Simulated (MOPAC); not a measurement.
# CH5BrO2Si (SMILES CO[SiH](O)Br): MNDOD, part 2 of 2

MOPAC 23.2.5.

## (3) The triplet, same level

File mol.mop:

```
UHF VECTORS TRIPLET MULLIK BONDS 1SCF MNDOD AUX(PRECISION=9) THREADS=1
CH5BrO2Si, MNDOD

C     -1.375800 1     0.346100 1     0.597500 1
O     -0.546200 1     0.508400 1    -0.519000 1
Si     0.713500 1    -0.526100 1    -0.623700 1
O      1.943900 1    -0.079000 1     0.518600 1
Br     1.686000 1    -0.321700 1    -2.609300 1
H     -0.905600 1     0.592400 1     1.531900 1
H     -1.881200 1    -0.590200 1     0.608500 1
H     -2.169100 1     1.165100 1     0.472100 1
H      0.306800 1    -1.902600 1    -0.336600 1
H      2.310700 1     0.756300 1     0.362900 1
```

The run is started by

```sh
$ mopac mol.mop
```

mol.out:

```text
MOPAC v23.2.5
MNDOD CALCULATION RESULTS

 *  MNDOD      - The MNDOD Hamiltonian to be used
 *  TRIPLET    - SPIN STATE DEFINED AS A TRIPLET
 *  UHF        - UNRESTRICTED HARTREE-FOCK CALCULATION
 *  1SCF       - DO 1 SCF AND THEN STOP
 *  THREADS=1  - MULTI-THREADING NOT USED
 *  AUX        - OUTPUT AUXILIARY INFORMATION
 *  VECTORS    - FINAL EIGENVECTORS TO BE PRINTED
 *  BONDS      - FINAL BOND-ORDER MATRIX TO BE PRINTED
 *  MULLIK     - THE MULLIKEN ANALYSIS TO BE PERFORMED
UHF VECTORS TRIPLET MULLIK BONDS 1SCF MNDOD AUX(PRECISION=9) THREADS=1
 CH5BrO2Si, MNDOD

   ATOM   CHEMICAL          X               Y               Z
  NUMBER   SYMBOL      (ANGSTROMS)     (ANGSTROMS)     (ANGSTROMS)

     1       C         -1.37580000  *   0.34610000  *   0.59750000  *
     2       O         -0.54620000  *   0.50840000  *  -0.51900000  *
     3      Si          0.71350000  *  -0.52610000  *  -0.62370000  *
     4       O          1.94390000  *  -0.07900000  *   0.51860000  *
     5      Br          1.68600000  *  -0.32170000  *  -2.60930000  *
     6       H         -0.90560000  *   0.59240000  *   1.53190000  *
     7       H         -1.88120000  *  -0.59020000  *   0.60850000  *
     8       H         -2.16910000  *   1.16510000  *   0.47210000  *
     9       H          0.30680000  *  -1.90260000  *  -0.33660000  *
    10       H          2.31070000  *   0.75630000  *   0.36290000  *

          CARTESIAN COORDINATES

    NO.       ATOM           X           Y           Z

     1         C         -1.3758      0.3461      0.5975
     2         O         -0.5462      0.5084     -0.5190
     3        Si          0.7135     -0.5261     -0.6237
     4         O          1.9439     -0.0790      0.5186
     5        Br          1.6860     -0.3217     -2.6093
     6         H         -0.9056      0.5924      1.5319
     7         H         -1.8812     -0.5902      0.6085
     8         H         -2.1691      1.1651      0.4721
     9         H          0.3068     -1.9026     -0.3366
    10         H          2.3107      0.7563      0.3629

           Empirical Formula: C H5 O2 Si Br  =    10 atoms

      MOLECULAR POINT GROUP   :   C1

 TRIPLET STATE CALCULATION

          UHF CALCULATION, NO. OF ALPHA ELECTRONS =   17
                           NO. OF BETA  ELECTRONS =   15

 -------------------------------------------------------------------------------
 UHF VECTORS TRIPLET MULLIK BONDS 1SCF MNDOD AUX(PRECISION=9) THREADS=1
 CH5BrO2Si, MNDOD

     1SCF WAS SPECIFIED, SO BFGS WAS NOT USED
     SCF FIELD WAS ACHIEVED

                              MNDOD CALCULATION

          FINAL HEAT OF FORMATION =        -40.88274 KCAL/MOL =    -171.05338 KJ/MOL

          COSMO AREA              =        136.01 SQUARE ANGSTROMS
          COSMO VOLUME            =        127.26 CUBIC ANGSTROMS

          IONIZATION POTENTIAL    =          6.905614 EV
          ALPHA SOMO LUMO (EV)    =         -6.906  2.705
          BETA  SOMO LUMO (EV)    =        -11.263 -4.379
          NO. OF ALPHA ELECTRONS  =         17
          NO. OF BETA  ELECTRONS  =         15
          MOLECULAR WEIGHT        =        157.0388         POINT GROUP:  C1

          MOLECULAR DIMENSIONS (Angstroms)

            Atom       Atom       Distance
            H     8   Br     5     5.15436
            H    10    H     9     3.38767
            O     4   Br     5     2.35223

          SCF CALCULATIONS        =          1

          WALL-CLOCK TIME         =      0.125 SECONDS
          COMPUTATION TIME        =      0.127 SECONDS

   ATOM   CHEMICAL          X               Y               Z
  NUMBER   SYMBOL      (ANGSTROMS)     (ANGSTROMS)     (ANGSTROMS)

     1       C         -1.37580000  *   0.34610000  *   0.59750000  *
     2       O         -0.54620000  *   0.50840000  *  -0.51900000  *
     3      Si          0.71350000  *  -0.52610000  *  -0.62370000  *
     4       O          1.94390000  *  -0.07900000  *   0.51860000  *
     5      Br          1.68600000  *  -0.32170000  *  -2.60930000  *
     6       H         -0.90560000  *   0.59240000  *   1.53190000  *
     7       H         -1.88120000  *  -0.59020000  *   0.60850000  *
     8       H         -2.16910000  *   1.16510000  *   0.47210000  *
     9       H          0.30680000  *  -1.90260000  *  -0.33660000  *
    10       H          2.31070000  *   0.75630000  *   0.36290000  *

                             CARTESIAN COORDINATES

   1    C       -1.375800000     0.346100000     0.597500000
   2    O       -0.546200000     0.508400000    -0.519000000
   3   Si        0.713500000    -0.526100000    -0.623700000
   4    O        1.943900000    -0.079000000     0.518600000
   5   Br        1.686000000    -0.321700000    -2.609300000
   6    H       -0.905600000     0.592400000     1.531900000
   7    H       -1.881200000    -0.590200000     0.608500000
   8    H       -2.169100000     1.165100000     0.472100000
   9    H        0.306800000    -1.902600000    -0.336600000
  10    H        2.310700000     0.756300000     0.362900000

           Empirical Formula: C H5 O2 Si Br  =    10 atoms

      MOLECULAR POINT GROUP   :   C1

          ALPHA EIGENVECTORS

   Root No.       9        10        11        12        13        14        15        16

                 9 A      10 A      11 A      12 A      13 A      14 A      15 A      16 A

               -15.378   -14.024   -13.456   -12.902   -12.472   -12.229   -11.849   -11.794

  S   C    1    0.0025    0.0017   -0.0034   -0.0226   -0.0034   -0.0151    0.0031    0.0063
  Px  C    1   -0.0435    0.1174    0.2656   -0.1066   -0.0605    0.0150    0.0674   -0.1914
  Py  C    1    0.1827    0.2463   -0.1175    0.1890   -0.0368   -0.2985   -0.1275   -0.0039
  Pz  C    1   -0.1407    0.0725    0.2241    0.0521   -0.0599    0.0831    0.0328   -0.1799
  S   O    2   -0.0107   -0.0176    0.0428    0.0059   -0.0041    0.1202    0.0570   -0.0680
  Px  O    2   -0.1516   -0.1048   -0.0342    0.0477    0.0563    0.0388   -0.0675    0.4849
  Py  O    2    0.1647   -0.0645   -0.0404   -0.0839    0.0648    0.5325    0.3254    0.1704
  Pz  O    2    0.0482   -0.0352   -0.0705   -0.0999    0.0543   -0.0561   -0.0307    0.4426
[... 23 lines of this table left out ...]
  S   H    7   -0.1096   -0.2601   -0.0222   -0.1412    0.0650    0.3061    0.1262    0.1379
  S   H    8    0.1486    0.0813   -0.2915    0.1918    0.0216   -0.2831   -0.1698    0.1925
  S   H    9    0.2015    0.3696   -0.1371    0.3630   -0.0896    0.2460    0.3170    0.0548
  S   H   10    0.1493    0.0043   -0.0623    0.0478   -0.0478    0.0423    0.0223   -0.0247

   Root No.      17        18        19        20        21        22        23        24

                17 A      18 A      19 A      20 A      21 A      22 A      23 A      24 A

                -6.906     2.705     3.067     3.149     3.660     4.294     5.085     5.558

  S   C    1   -0.0433    0.0998    0.0472   -0.0918    0.0916   -0.0062   -0.4605   -0.3808
  Px  C    1   -0.0815    0.1571   -0.0076   -0.0012    0.5672    0.3366    0.2588   -0.1947
  Py  C    1    0.0052    0.0623   -0.0532   -0.1955   -0.4187    0.5372    0.0777   -0.1587
  Pz  C    1    0.0907   -0.2116   -0.1428    0.2071    0.1117    0.3625   -0.3751    0.4229
  S   O    2    0.0683   -0.1286   -0.0695    0.1878   -0.0805    0.0087   -0.0195    0.1041
  Px  O    2    0.0716    0.0107   -0.1187    0.1455    0.0028   -0.0737    0.0924   -0.4161
  Py  O    2   -0.0754    0.0617   -0.0341   -0.3008    0.1476   -0.1043   -0.0292    0.0781
  Pz  O    2   -0.0418   -0.0639   -0.1453    0.1325   -0.2031   -0.0449   -0.0651    0.3435
[... 23 lines of this table left out ...]
  S   H    7   -0.0112    0.0293   -0.0970   -0.0579   -0.1792    0.4820    0.4630    0.0914
  S   H    8    0.0475   -0.0500   -0.0296    0.2291    0.5029   -0.0709    0.3478    0.2402
  S   H    9    0.2326    0.4249    0.2156    0.2922   -0.0703    0.0395   -0.0431    0.0273
  S   H   10    0.0123   -0.2382    0.1259   -0.0558    0.0318    0.0258    0.0727   -0.2276

           BETA EIGENVECTORS

   Root No.       9        10        11        12        13        14        15        16

                 9 A      10 A      11 A      12 A      13 A      14 A      15 A      16 A

               -14.635   -13.714   -13.128   -12.127   -12.001   -11.780   -11.263    -4.379

  S   C    1   -0.0039   -0.0038    0.0049   -0.0078    0.0199    0.0065    0.0107   -0.0160
  Px  C    1    0.0682    0.1853    0.2365    0.0390    0.0466   -0.1931    0.0431   -0.0208
  Py  C    1   -0.1734    0.2128   -0.2326   -0.3180    0.0302    0.0012   -0.0284    0.0054
  Pz  C    1    0.1326    0.1682    0.1518    0.0500   -0.0816   -0.1862   -0.0150    0.0261
  S   O    2    0.0255    0.0003    0.0481    0.1137   -0.0548   -0.0725    0.0056    0.0138
  Px  O    2    0.1031   -0.0982   -0.0454    0.0009   -0.0796    0.4869   -0.0358    0.0100
  Py  O    2   -0.1055   -0.1193    0.0725    0.5878   -0.1719    0.1467    0.1390   -0.0266
  Pz  O    2   -0.0515   -0.0931   -0.0195   -0.0222    0.0627    0.4486    0.0296   -0.0294
[... 23 lines of this table left out ...]
  S   H    7    0.0974   -0.2740    0.1068    0.3272   -0.0562    0.1318    0.0353   -0.0147
  S   H    8   -0.1686    0.0008   -0.3493   -0.3110    0.0211    0.2008   -0.0529    0.0088
  S   H    9   -0.3044    0.3561   -0.2799    0.2453   -0.3622    0.0068    0.1980    0.0095
  S   H   10   -0.1469   -0.0144   -0.0370    0.0200   -0.0681   -0.0343    0.0045   -0.0099

   Root No.      17        18        19        20        21        22        23        24

                17 A      18 A      19 A      20 A      21 A      22 A      23 A      24 A

                 1.398     3.133     3.471     3.636     3.754     4.343     5.100     5.709

  S   C    1   -0.0757    0.0537    0.1084    0.0778   -0.1081   -0.0092    0.4780    0.3469
  Px  C    1   -0.1134    0.1254   -0.1195    0.2684   -0.5087    0.3153   -0.2488    0.1904
  Py  C    1   -0.0294    0.0292    0.2833   -0.3662    0.1581    0.5222   -0.0680    0.1482
  Pz  C    1    0.1474   -0.1185   -0.3399   -0.0820   -0.0784    0.3425    0.3560   -0.4125
  S   O    2    0.1012   -0.0517   -0.1977   -0.0680    0.1299    0.0146    0.0139   -0.0843
  Px  O    2    0.0211    0.0704   -0.1408   -0.0415    0.0197   -0.0756   -0.0750    0.4203
  Py  O    2   -0.0673   -0.0301    0.2028   -0.0033   -0.2555   -0.1366    0.0217   -0.0854
  Pz  O    2    0.0021   -0.0078   -0.1456   -0.1997    0.1804   -0.0519    0.0503   -0.3234
[... 23 lines of this table left out ...]
  S   H    7   -0.0198    0.0331    0.0616   -0.2362    0.0291    0.4655   -0.4642   -0.0744
  S   H    8    0.0494    0.0043   -0.3682    0.2953   -0.2954   -0.0728   -0.3591   -0.2134
  S   H    9    0.1617    0.4723   -0.0039    0.2310    0.2168    0.0930    0.0435   -0.0195
  S   H   10    0.0349   -0.2799    0.0164    0.0991    0.0344    0.0513   -0.0639    0.2690

              NET ATOMIC CHARGES AND DIPOLE CONTRIBUTIONS

  ATOM NO.   TYPE          CHARGE      No. of ELECS.   s-Pop       p-Pop       d-Pop
    1          C           0.239759        3.7602     1.19753     2.56271
    2          O          -0.377285        6.3773     1.76691     4.61037
    3         Si           0.214130        3.7859     1.20258     2.08191     0.50138
    4          O          -0.398836        6.3988     1.76849     4.63035
    5         Br           0.349977        6.6500     1.94577     4.69272     0.01154
    6          H          -0.004117        1.0041     1.00412
    7          H           0.002703        0.9973     0.99730
    8          H          -0.012495        1.0125     1.01249
    9          H          -0.223305        1.2233     1.22331
   10          H           0.209469        0.7905     0.79053
 DIPOLE           X         Y         Z       TOTAL
 POINT-CHG.     1.369     1.259    -3.717     4.156
 HYBRID        -0.669     0.152     1.651     1.788
 SUM            0.700     1.411    -2.066     2.598

          ATOMIC ORBITAL ELECTRON POPULATIONS

     Atom    s        px        py        pz      x^2-y^2     xz        z^2       yz        xy
    1  C   1.19753   0.84839   0.91039   0.80393
    2  O   1.76691   1.47542   1.67128   1.46367
    3 Si   1.20258   0.61918   0.65387   0.80886   0.12944   0.10980   0.10424   0.07090   0.08699
    4  O   1.76849   1.61678   1.35416   1.65941
    5 Br   1.94577   1.20228   1.94440   1.54604   0.00079   0.00401   0.00466   0.00143   0.00064
    6  H   1.00412
    7  H   0.99730
    8  H   1.01249
    9  H   1.22331
   10  H   0.79053

                    (SZ)    =    1.000000
                    (S**2)  =    2.002378

          ATOMIC ORBITAL SPIN POPULATIONS

    Atom   Total    s     px     py     pz   x^2-y^2  xz     z^2    yz     xy
         Atomic
    1  C  0.0221  0.003  0.008  0.001  0.010
    2  O  0.0047  0.006 -0.002  0.002 -0.001
    3 Si  0.6264  0.291  0.041  0.003  0.290  0.000  0.003 -0.001 -0.001 -0.001
    4  O  0.0711  0.001 -0.001  0.002  0.070
    5 Br  1.2419  0.038  0.766  0.005  0.432 -0.000  0.000  0.000  0.000  0.000
    6  H -0.0012 -0.001
    7  H -0.0011 -0.001
    8  H  0.0006  0.001
    9  H  0.0374  0.037
   10  H -0.0020 -0.002

          BONDING CONTRIBUTION OF EACH ALPHA M.O.

  0.5613  0.4922  0.7572  0.0476  0.8172  0.9078  0.7258  0.7404  0.3346  0.6339
  0.4985  0.3751  0.1428  0.5180  0.2928  0.4143  0.1397 -0.8036 -0.8053 -0.8978
 -0.9727 -0.9561 -1.0240 -0.9278 -0.9148 -0.1422 -0.2138 -0.1909 -0.2698 -0.2589
 -0.0040 -0.0054 -0.0004 -0.0037 -0.0082

          BONDING CONTRIBUTION OF EACH BETA  M.O.

  0.5733  0.5016  0.7717  0.5868  0.8075  0.8176  0.7295  0.7517  0.5998  0.7569
  0.6491  0.6149  0.5732  0.4307  0.1510 -0.1088 -0.9082 -0.8538 -0.8369 -0.8542
 -0.8986 -0.9489 -1.0294 -0.9060 -0.9073 -0.1686 -0.1823 -0.1740 -0.2723 -0.2459
 -0.0031 -0.0056 -0.0005 -0.0054 -0.0055

            (VALENCIES)   BOND ORDERS

     1  C     (3.861)     8  H 0.995     6  H 0.981     7  H 0.981     2  O 0.942     3 Si 0.066

     2  O     (2.226)     3 Si 1.218     1  C 0.942     4  O 0.040     6  H 0.024     7  H 0.022     9  H 0.018

     3 Si     (4.308)     2  O 1.218     4  O 1.143     9  H 0.909     5 Br 0.394     1  C 0.066    10  H 0.037
                          8  H 0.010

     4  O     (2.151)     3 Si 1.143    10  H 0.943     2  O 0.040     5 Br 0.024

     5 Br     (1.658)     3 Si 0.394     4  O 0.024

     6  H     (1.000)     1  C 0.981     2  O 0.024     7  H 0.014

     7  H     (1.000)     1  C 0.981     2  O 0.022     6  H 0.014

     8  H     (1.000)     1  C 0.995     3 Si 0.010

     9  H     (0.950)     3 Si 0.909     2  O 0.018

    10  H     (0.956)     4  O 0.943     3 Si 0.037

           MULLIKEN POPULATION ANALYSIS

        MULLIKEN POPULATIONS AND CHARGES

      NO.  ATOM   POPULATION      CHARGE
        1    C     3.901643      0.098357
        2    O     6.601370     -0.601370
        3   Si     2.906040      1.093960
        4    O     6.605324     -0.605324
        5   Br     6.837532      0.162468
        6    H     0.991356      0.008644
        7    H     0.982810      0.017190
        8    H     0.990953      0.009047
        9    H     1.395103     -0.395103
       10    H     0.787869      0.212131

 *                    *
 * JOB ENDED NORMALLY *
 *                    *

 TOTAL JOB TIME:             0.14 SECONDS

 == MOPAC DONE ==
```

Run time: 0.16 s. Hardware: 1 thread of Arm Neoverse N1, shared host.

Atomic charges (e):

| atom | program's own | Mulliken |
| --- | --- | --- |
| C1 | +0.240 | +0.098 |
| O2 | -0.377 | -0.601 |
| Si3 | +0.214 | +1.094 |
| O4 | -0.399 | -0.605 |
| Br5 | +0.350 | +0.162 |
| H6 | -0.004 | +0.009 |
| H7 | +0.003 | +0.017 |
| H8 | -0.012 | +0.009 |
| H9 | -0.223 | -0.395 |
| H10 | +0.209 | +0.212 |

## (4) Results

The summary covers parts 1 to 2.

Level: MNDOD.

```
                                        quantity            value
                          singlet: dipole moment           2.83 D
                            singlet: HOMO energy        -11.12 eV
                            singlet: LUMO energy         -0.04 eV
                          singlet: HOMO–LUMO gap         11.08 eV
                      singlet: heat of formation  -140.3 kcal/mol
                          triplet: dipole moment           2.60 D
             triplet: HOMO energy (over α and β)         -6.91 eV
             triplet: LUMO energy (over α and β)         -4.38 eV
                      triplet: heat of formation   -40.9 kcal/mol
                                   triplet: ⟨S²⟩            2.002
vertical energy of the triplet above the singlet         4.312 eV
```

At this shape the triplet lies 4.31 eV (99 kcal/mol) above the singlet. Mulliken charges (singlet) run from -0.64 on O2 to +1.81 on Si3.
